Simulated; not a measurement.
# CH8OSi2: molecular dynamics, part 2 of 2

Purpose: to follow the molecule's vibrations and see whether its bonds hold. The start is relaxed first. Runs: 250 steps of 0.5 fs under a Langevin thermostat, set from 3000 K to 9000 K by a schedule; 250 steps of 0.5 fs at constant energy (fourth-order Milne integrator), with velocities drawn for 400 K. SMILES of the start: CO[SiH2][SiH3].

RKS PBE0-D4/STO-3G.

## Step 7: Positions and forces

Extended XYZ, with forces in eV/Å:

```xyz
12
time_fs=15.5 T=1203 dE=3.0744
Si    0.179    0.181   -0.070   -8.568    0.948    0.559
Si   -0.258   -0.034    2.024   -4.086   -0.142    0.511
H    -1.245   -1.063    2.448   -0.089    1.418   -0.528
H     0.702   -0.889    1.930    4.662   -3.932    0.609
H     0.122    0.733    3.073    0.483    1.955    1.995
H     1.356   -0.154   -0.353    6.856   -1.389   -1.753
O    -0.521    1.478   -0.910   -1.024    0.192   -0.076
C    -1.993    1.258   -0.762    2.079    1.914   -0.084
H    -2.377    1.311    0.278    0.315    0.697    0.275
H    -2.308    2.178   -1.347   -1.139   -1.749    0.286
H    -2.261    0.213   -1.007   -0.519    0.398   -1.384
H    -0.780   -0.884   -0.399    1.028   -0.309   -0.410
12
time_fs=31.0 T=2368 dE=1.2412
Si    0.147    0.237   -0.057    3.738    2.314   -1.109
Si   -0.335   -0.131    2.085   -3.363    1.598   -0.098
H    -1.770   -0.530    1.900    1.225    0.030    0.655
H     0.396   -1.214    2.530    0.986   -1.485    0.634
H    -0.372    0.919    3.134    0.360   -0.503   -0.980
H     1.510    0.658   -0.319    0.434   -0.671    0.762
O    -0.432    1.568   -1.028   -1.223   -0.926    0.904
C    -1.859    1.292   -0.841    1.361   -2.660    2.953
H    -2.103    1.454    0.272   -0.535    0.313   -1.570
H    -2.428    1.898   -1.483   -1.738    1.203   -1.393
H    -2.030    0.152   -0.973   -0.697    1.875   -0.492
H     0.024   -0.930   -0.837   -0.550   -1.088   -0.265
12
time_fs=47.0 T=1538 dE=2.2561
Si    0.288    0.374   -0.181    2.864   -1.243    4.764
Si   -0.512   -0.220    2.128    0.450    0.718    0.134
H    -1.924   -0.619    2.009    0.404    0.585    0.125
H    -0.024   -1.374    3.121   -0.203    2.136   -2.147
H    -0.370    1.138    2.853   -0.485   -2.011   -0.613
H     1.800    0.912    0.239   -3.070   -1.309   -1.640
O    -0.418    1.643   -1.071   -2.973    0.112   -0.012
C    -1.935    1.405   -1.099    2.379   -2.140   -3.493
H    -2.477    1.741   -0.247   -0.679    0.718    1.385
H    -2.362    1.780   -2.058    0.427    1.293    0.674
H    -2.183    0.328   -1.324    0.408    0.242    1.209
H     0.158   -0.960   -0.815    0.479    0.899   -0.387
12
time_fs=62.5 T=1572 dE=3.7017
Si    0.293    0.470   -0.070    1.035    0.318   -3.845
Si   -0.661   -0.168    2.042    3.673   -0.090    1.365
H    -2.051   -0.515    2.319    0.293   -0.770   -1.079
H     0.543   -1.282    2.265   -3.120    1.978    0.137
H    -0.631    0.848    3.204    0.780   -1.024   -1.830
H     1.909    0.873   -0.459   -3.626   -0.125    1.945
O    -0.667    1.682   -1.027    2.990   -0.889    0.873
C    -1.978    1.469   -1.431   -5.076   -1.101   -2.820
H    -2.694    1.982   -0.705    0.411    0.055   -1.082
H    -2.217    1.779   -2.572    1.332    1.074    2.765
H    -2.579    0.489   -1.663    2.211    0.018    1.797
H     0.419   -0.654   -1.116   -0.903    0.556    1.772
12
time_fs=78.0 T=2211 dE=2.1743
Si    0.096    0.632   -0.038    2.749   -1.093    0.522
Si   -0.655    0.010    1.897   -0.813   -1.520    1.388
H    -1.827   -0.478    1.227   -1.374    0.376    0.962
H    -0.252   -1.304    2.409    0.621    0.691   -0.229
H    -0.748    0.897    3.064   -0.470   -0.227   -0.678
H     1.255    1.565    0.282   -0.526   -1.485   -1.071
O    -0.764    1.758   -0.878   -2.560    2.455   -1.540
C    -2.046    1.536   -1.664    2.296    1.664    2.979
H    -3.001    2.037   -1.290    1.530    0.025   -0.207
H    -1.738    1.866   -2.647   -0.668    0.001   -1.183
H    -2.186    0.513   -1.546   -1.158   -3.153   -0.914
H     0.206   -0.813   -0.615    0.372    2.264   -0.028
12
time_fs=94.0 T=3012 dE=2.9342
Si   -0.057    0.878   -0.060   -4.734   -1.473   -4.815
Si   -0.793    0.108    1.768   -2.586    3.428   -0.217
H    -2.159   -0.074    1.628   -1.584   -1.227   -0.588
H    -0.171   -0.955    2.236    2.060   -3.081    1.973
H    -1.006    1.323    2.455    0.942    0.461    1.580
H     1.170    1.159   -0.179    6.743    2.154    0.541
O    -0.903    2.189   -0.899    1.236   -2.056    0.645
C    -1.941    1.522   -1.701   -0.758   -0.666    0.793
H    -2.813    1.606   -1.042   -1.182   -0.083   -0.192
H    -2.037    2.335   -2.475   -0.605   -1.806   -0.693
H    -1.955    0.291   -1.952    0.894    4.261   -0.128
H    -0.005   -0.137   -1.153   -0.426    0.090    1.103
12
time_fs=109.5 T=3240 dE=2.7206
Si   -0.117    1.096   -0.428   -5.194    0.464    4.019
Si   -1.004    0.266    1.752    4.938    0.132   -1.934
H    -2.275   -0.230    2.046   -1.360   -0.287    0.069
H    -0.041   -0.865    1.718   -1.165   -0.019   -0.099
H    -0.342    0.811    2.942   -0.922    0.672   -0.417
H     1.030    1.702   -0.099    3.532    0.784    0.414
O    -1.039    2.522   -0.963   -0.524   -1.920   -0.271
C    -2.029    1.815   -1.771   -6.684    1.057    1.649
H    -2.918    1.074   -1.296    2.855    2.532   -0.123
H    -2.694    2.398   -2.502    1.436    0.358    1.313
H    -1.558    1.142   -2.344    2.419   -3.429   -3.648
H    -0.279   -0.082   -1.200    0.668   -0.346   -0.972
12
time_fs=125.0 T=2715 dE=2.4290
Si   -0.210    1.313   -0.611    1.097    1.691    8.434
Si   -1.035    0.394    1.511   -1.495   -3.362   -1.821
H    -2.546   -0.119    1.523    2.603    1.270   -0.068
H    -0.309   -0.971    1.457   -0.803    1.892    0.386
H    -0.775    0.960    2.857    0.047    0.124   -1.103
H     1.051    1.767    0.109   -1.200    0.215   -1.243
O    -1.022    2.648   -1.185   -3.428   -0.238   -2.173
C    -2.249    2.042   -1.909    1.065   -0.119   -2.243
H    -2.639    0.980   -1.571    0.999    2.270   -0.521
H    -3.064    2.773   -1.828   -0.381    0.080    0.676
H    -2.113    2.029   -3.117    0.287   -0.441    3.238
H     0.328    0.567   -1.535    1.209   -3.381   -3.560
```

Reading of run 1. Under a schedule from 3000 to 9000 K over 125 fs, the atoms average 2784 K over the last tenth of the run. Such a rate, of order 10^17 K/s, is far beyond any furnace or quench, and the atoms lag the set-point. The bonds all hold.

## Step 8: Run 2

250 steps of 0.5 fs at constant energy (fourth-order milne integrator), with velocities drawn for 400 K, from the relaxed start.

The input, input.yaml:

```yaml
crystal:
  periodic: [false, false, false]
  atoms:
    - { symbol: Si, position_ang: [0.121928, 0.082683, -0.153755] }
    - { symbol: Si, position_ang: [-0.179613, -0.017125, 2.079039] }
    - { symbol: H, position_ang: [-1.551413, -0.308948, 2.420044] }
    - { symbol: H, position_ang: [0.642095, -1.06469, 2.637196] }
    - { symbol: H, position_ang: [0.183029, 1.222268, 2.723078] }
    - { symbol: H, position_ang: [1.520728, 0.232425, -0.483243] }
    - { symbol: O, position_ang: [-0.635202, 1.438285, -0.91223] }
    - { symbol: C, position_ang: [-2.072691, 1.360994, -0.752347] }
    - { symbol: H, position_ang: [-2.405391, 1.412386, 0.307094] }
    - { symbol: H, position_ang: [-2.514785, 2.227736, -1.277523] }
    - { symbol: H, position_ang: [-2.520449, 0.443223, -1.190974] }
    - { symbol: H, position_ang: [-0.359936, -1.142337, -0.764777] }
basis:
  gaussian: { orbitals: STO-3G }
hamiltonian:
  xc: pbe0
  dispersion: d4
md:
  timestep: 0.5
  n_steps: 250
  ensemble: nve_milne
  temperature: 400.0
  initial_velocities: maxwell_boltzmann
  seed: 98931
```

Run with:

```bash
> dft run input.yaml --threads 1 --pin off --max-ram 2048MiB --backend cpu --events-out ev --progress --plain --runs-dir out
```

The program printed (excerpt; [...] marks lines left out):

```text
Warning: RAYON_NUM_THREADS=1 ignored (pool sized by the plan → 1); use --threads N
[...]
Functional definition: PBE0
[...]
496 factors; integrals over basis functions are off by at most 8.4e-6 eV
[...]
mean field -18736.57711355 eV, -688.5565088150 hartree, gradient 2.6e-5 eV, S^2 0.000000; 0 other end points of the search recorded, 0 dependent functions left out
[...]
reference -18736.57713117 eV, -688.5565094625 hartree; 25, 25 occupied and 11, 11 virtual orbitals, 496 factors
[...]
md step    76: t =    38.00 fs  T =   205.6 K  F+E_penalty+E_count = -18736.53489209 eV  E_kin = 0.265755 eV  conserved = -18736.26913748 eV  (20 SCF iters, 3 dispersion substeps)
md step    77: t =    38.50 fs  T =   206.5 K  F+E_penalty+E_count = -18736.53608188 eV  E_kin = 0.266924 eV  conserved = -18736.26915748 eV  (20 SCF iters, 3 dispersion substeps)
md step    78: t =    39.00 fs  T =   204.2 K  F+E_penalty+E_count = -18736.53313761 eV  E_kin = 0.263978 eV  conserved = -18736.26915974 eV  (20 SCF iters, 3 dispersion substeps)
```

## Step 9: The output, continued: dynamics from the start

The log, continued (excerpt; [...] marks lines left out):

```text
md step    79: t =    39.50 fs  T =   198.4 K  F+E_penalty+E_count = -18736.52564664 eV  E_kin = 0.256514 eV  conserved = -18736.26913266 eV  (22 SCF iters, 3 dispersion substeps)
[...]
md step   102: t =    51.00 fs  T =   242.9 K  F+E_penalty+E_count = -18736.58309096 eV  E_kin = 0.313934 eV  conserved = -18736.26915688 eV  (26 SCF iters, 3 dispersion substeps)
[...]
md step   148: t =    74.00 fs  T =   197.2 K  F+E_penalty+E_count = -18736.52408605 eV  E_kin = 0.254922 eV  conserved = -18736.26916453 eV  (20 SCF iters, 3 dispersion substeps)
[...]
md step   170: t =    85.00 fs  T =   230.3 K  F+E_penalty+E_count = -18736.56685077 eV  E_kin = 0.297695 eV  conserved = -18736.26915606 eV  (20 SCF iters)
md step   171: t =    85.50 fs  T =   246.6 K  F+E_penalty+E_count = -18736.58789103 eV  E_kin = 0.318735 eV  conserved = -18736.26915575 eV  (25 SCF iters)
```

## Step 10: The output, continued: dynamics from the start

The log, continued (excerpt; [...] marks lines left out):

```text
md step   172: t =    86.00 fs  T =   263.1 K  F+E_penalty+E_count = -18736.60920107 eV  E_kin = 0.340047 eV  conserved = -18736.26915445 eV  (26 SCF iters)
[...]
md step   191: t =    95.50 fs  T =   132.1 K  F+E_penalty+E_count = -18736.43988307 eV  E_kin = 0.170730 eV  conserved = -18736.26915259 eV  (19 SCF iters)
[...]
Atom 8 at    -2.665561     1.818352    -0.096252 Å, force    -0.010605    -0.219033     0.567751 eV/Å
Atom 9 at    -2.266973     2.271065    -1.747714 Å, force     0.055546    -0.593136     0.413233 eV/Å
Atom 10 at    -2.575502     0.537721    -1.366591 Å, force     0.422576     0.403576     0.370698 eV/Å
Atom 11 at    -0.454071    -1.173350    -0.706980 Å, force    -0.192879    -0.141566    -0.274114 eV/Å
Dipole moment:    -0.160925    -0.135326    -0.053256 e Å
```

It took 8.9 min on 1 thread of Arm Neoverse V1, shared host; peak memory 0.1 GiB.

## Step 11: What the atoms did

The trajectory, every 18 steps (energies from step 0):

```
time (fs)  T (K)  potential energy change (meV/atom)  total energy change (meV/atom)
      0.0    400                                 0.0                            0.00
      9.0    144                                27.5                            0.00
     18.0    268                                14.2                            0.00
     27.0    133                                28.7                            0.00
     36.0    201                                21.4                            0.00
     45.0    171                                24.7                            0.00
     54.0    252                                16.0                            0.00
     63.0    126                                29.5                            0.00
     72.0    253                                15.9                            0.00
     81.0     96                                32.8                            0.00
     90.0    269                                14.1                            0.00
     99.0    187                                23.0                            0.00
    108.0    236                                17.6                            0.00
    117.0    174                                24.4                            0.00
    125.0    164                                25.4                            0.00
```

time (fs), T (K) and a bar:
```
      0.0        400 ##############################
      5.5        209 ##########
     11.0        173 ######
     16.5        265 ################
     21.5        183 #######
     27.0        133 ##
     32.5        205 ##########
     38.0        206 ##########
     43.5        175 #######
     49.0        226 ############
     54.5        247 ##############
     60.0        159 #####
     65.0        129 ##
     70.5        254 ###############
     76.0        121 #
     81.5        113 
     87.0        291 ###################
     92.5        201 #########
     98.0        164 #####
    103.5        289 ##################
    108.5        221 ###########
    114.0        132 ##
    119.5        214 ###########
    125.0        164 #####
```

Maxima of the velocity power spectrum (cm⁻¹, relative height; resolution about 530 cm⁻¹): 1000 (100), 3400 (9).

## Step 12: Snapshots as a file

Extended XYZ, with forces in eV/Å:

```xyz
12
time_fs=15.5 T=267 dE=0.1716
Si    0.137    0.034   -0.151   -0.612    0.854   -0.730
Si   -0.157   -0.001    2.094    0.175   -0.948   -0.158
H    -1.520   -0.439    2.334    0.245    0.075    0.214
H     0.775   -0.990    2.659   -0.510    0.492   -0.104
H     0.054    1.276    2.738    0.010   -0.041   -0.111
H     1.503    0.353   -0.519   -0.025   -0.232    0.125
O    -0.668    1.428   -0.857    0.196   -0.415    0.157
C    -2.123    1.424   -0.821    0.829   -0.011   -0.641
H    -2.550    1.249    0.183   -0.175    0.216    0.223
H    -2.409    2.438   -1.205   -0.231   -0.624    0.403
H    -2.565    0.657   -1.500   -0.020    0.161    0.094
H    -0.253   -1.204   -0.863    0.118    0.473    0.528
12
time_fs=31.0 T=193 dE=0.2670
Si    0.119    0.054   -0.162   -0.042   -1.478    1.027
Si   -0.141   -0.015    2.086   -0.273    0.363    0.636
H    -1.420   -0.526    2.576    0.243    0.238   -0.388
H     0.835   -0.779    2.829    0.169   -0.059   -0.323
H    -0.003    1.350    2.565   -0.134   -0.217    0.046
H     1.538    0.202   -0.442   -0.332    0.226   -0.206
O    -0.677    1.399   -0.807    0.376    0.932   -0.886
C    -2.111    1.443   -0.877    0.159   -1.462    1.344
H    -2.605    1.099    0.081    0.163    0.320   -0.641
H    -2.386    2.481   -1.047   -0.300    0.773   -0.136
H    -2.540    0.836   -1.697   -0.004   -0.136   -0.160
H    -0.288   -1.269   -0.645   -0.025    0.499   -0.312
12
time_fs=47.0 T=179 dE=0.2860
Si    0.077    0.026   -0.125   -0.191    1.704   -1.306
Si   -0.124   -0.009    2.100   -0.411    0.506   -0.492
H    -1.381   -0.604    2.462    0.020   -0.293    0.265
H     1.019   -0.697    2.590    0.267   -0.359    0.577
H    -0.148    1.355    2.582    0.141   -0.152    0.038
H     1.422    0.268   -0.599    0.204   -0.379    0.347
O    -0.637    1.464   -0.833   -0.245   -0.213    0.632
C    -2.084    1.396   -0.886   -0.182    1.092   -1.226
H    -2.632    0.957   -0.053    0.011   -0.604    0.833
H    -2.491    2.443   -0.950    0.441   -0.511   -0.090
H    -2.437    0.880   -1.814    0.065   -0.009    0.296
H    -0.470   -1.051   -0.891   -0.119   -0.782    0.124
12
time_fs=62.5 T=126 dE=0.3537
Si    0.021    0.053   -0.167    0.730   -0.447    1.831
Si   -0.114   -0.005    2.108    0.276   -0.491    0.288
H    -1.181   -0.842    2.578   -0.524    0.143   -0.075
H     1.010   -0.681    2.731    0.159    0.201   -0.465
H    -0.181    1.261    2.783   -0.194    0.252   -0.071
H     1.432   -0.101   -0.370    0.253    0.421   -0.631
O    -0.603    1.518   -0.823    0.007   -0.158   -0.481
C    -2.043    1.347   -0.911   -0.522   -0.127    1.283
H    -2.461    0.829    0.000    0.053    0.183   -0.647
H    -2.537    2.332   -0.920    0.169    0.256   -0.233
H    -2.382    0.794   -1.802    0.032   -0.203   -0.216
H    -0.554   -1.194   -0.582   -0.438   -0.030   -0.583
12
time_fs=78.0 T=84 dE=0.4086
Si    0.014    0.056   -0.137   -0.584    0.186   -1.258
Si   -0.111   -0.021    2.127    0.398   -0.004   -0.681
H    -1.252   -0.818    2.532    0.414   -0.166    0.085
H     1.203   -0.531    2.516   -0.633    0.011    0.415
H    -0.335    1.298    2.669    0.194   -0.007    0.014
H     1.288    0.013   -0.820    0.374   -0.369    0.605
O    -0.586    1.529   -0.833   -0.571   -0.003    0.617
C    -2.031    1.325   -0.910    0.625    0.068   -0.874
H    -2.490    0.858   -0.023   -0.189    0.140    0.264
H    -2.491    2.302   -1.095   -0.357    0.272    0.032
H    -2.263    0.664   -1.781   -0.250    0.153    0.250
H    -0.865   -0.918   -0.796    0.580   -0.282    0.530
12
time_fs=94.0 T=154 dE=0.3181
Si    0.009    0.053   -0.147    0.782   -1.117    0.889
Si   -0.090   -0.029    2.104   -0.687    0.270    0.737
H    -1.079   -0.973    2.603   -0.175    0.433   -0.270
H     1.058   -0.464    2.842    0.636   -0.021   -0.354
H    -0.356    1.307    2.615   -0.202   -0.325    0.002
H     1.429   -0.136   -0.406   -0.277    0.491   -0.521
O    -0.617    1.532   -0.799    0.334   -0.549   -0.253
C    -2.052    1.369   -0.949   -0.135    0.917   -0.461
H    -2.543    1.149    0.019   -0.312    0.205    0.042
H    -2.424    2.357   -1.361    0.038   -1.018    0.483
H    -2.349    0.557   -1.652    0.081    0.193    0.020
H    -0.633   -1.177   -0.605   -0.082    0.520   -0.314
12
time_fs=109.5 T=190 dE=0.2720
Si    0.043    0.017   -0.123   -0.154    1.694   -0.910
Si   -0.090   -0.027    2.114   -0.430    0.036   -0.518
H    -1.130   -0.938    2.485    0.094   -0.527    0.300
H     1.222   -0.380    2.564    0.108   -0.176    0.555
H    -0.537    1.225    2.663    0.296    0.246   -0.034
H     1.381    0.261   -0.623    0.154   -0.463    0.353
O    -0.641    1.482   -0.781   -0.486    0.110   -0.108
C    -2.081    1.447   -0.977    0.235   -1.040    1.232
H    -2.686    1.505   -0.032    0.381    0.006   -0.196
H    -2.390    2.287   -1.584   -0.011    0.886   -0.555
H    -2.431    0.537   -1.494   -0.060   -0.272   -0.207
H    -0.521   -1.090   -0.845   -0.128   -0.502    0.088
12
time_fs=125.0 T=164 dE=0.3046
Si    0.064    0.050   -0.150   -0.324   -0.728    1.324
Si   -0.104   -0.041    2.120    1.254   -0.316    0.000
H    -0.907   -1.102    2.651   -0.639    0.055   -0.054
H     1.182   -0.345    2.736   -0.124    0.160   -0.409
H    -0.433    1.249    2.644   -0.467    0.194    0.201
H     1.466    0.107   -0.468    0.100    0.289   -0.288
O    -0.678    1.432   -0.781    0.775    0.693   -0.460
C    -2.085    1.474   -0.969   -0.849    0.203   -1.391
H    -2.666    1.818   -0.096   -0.011   -0.219    0.568
H    -2.267    2.271   -1.748    0.056   -0.593    0.413
H    -2.575    0.538   -1.367    0.423    0.404    0.371
H    -0.454   -1.173   -0.707   -0.193   -0.142   -0.274
```

On run 2: The temperature starts at 400 K and averages 193 K in the second half, where it ranges from 71 to 303 K. About half is expected from a start at a minimum: kinetic energy passes into potential energy until both shares match. The total energy strays from its start by at most 0.01 meV/atom, under 0.1 % of the mean kinetic energy, which is good for a step of 0.5 fs. No bond forms or breaks.

## Step 13: Outcome

What follows sums up all 2 parts.

```
                                 quantity                                     value
                  relaxation of the start                  10 moves, 0.382 eV lower
                            run 1: length                       250 steps of 0.5 fs
  run 1: temperature, first and last step                           2750 and 2715 K
          run 1: temperature, second half          mean 2728 K, from 1464 to 3743 K
     run 1: potential energy, second half  +232 meV/atom from this run's first step
            run 1: bonds formed or broken                                         0
                            run 2: length                       250 steps of 0.5 fs
  run 2: temperature, first and last step                             400 and 164 K
          run 2: temperature, second half              mean 193 K, from 71 to 303 K
     run 2: potential energy, second half   +22 meV/atom from this run's first step
run 2: largest change of the total energy                             0.01 meV/atom
            run 2: bonds formed or broken                                         0
```

**Reading.** Mean temperatures of the second halves: 2728 K, 193 K. No bond formed or broke in any run. A run of 125 fs with 12 atoms shows the motion but fixes no equilibrium value. The nuclei move classically, without zero-point motion, which matters most for hydrogen. The basis is very small, so the numbers are rough.
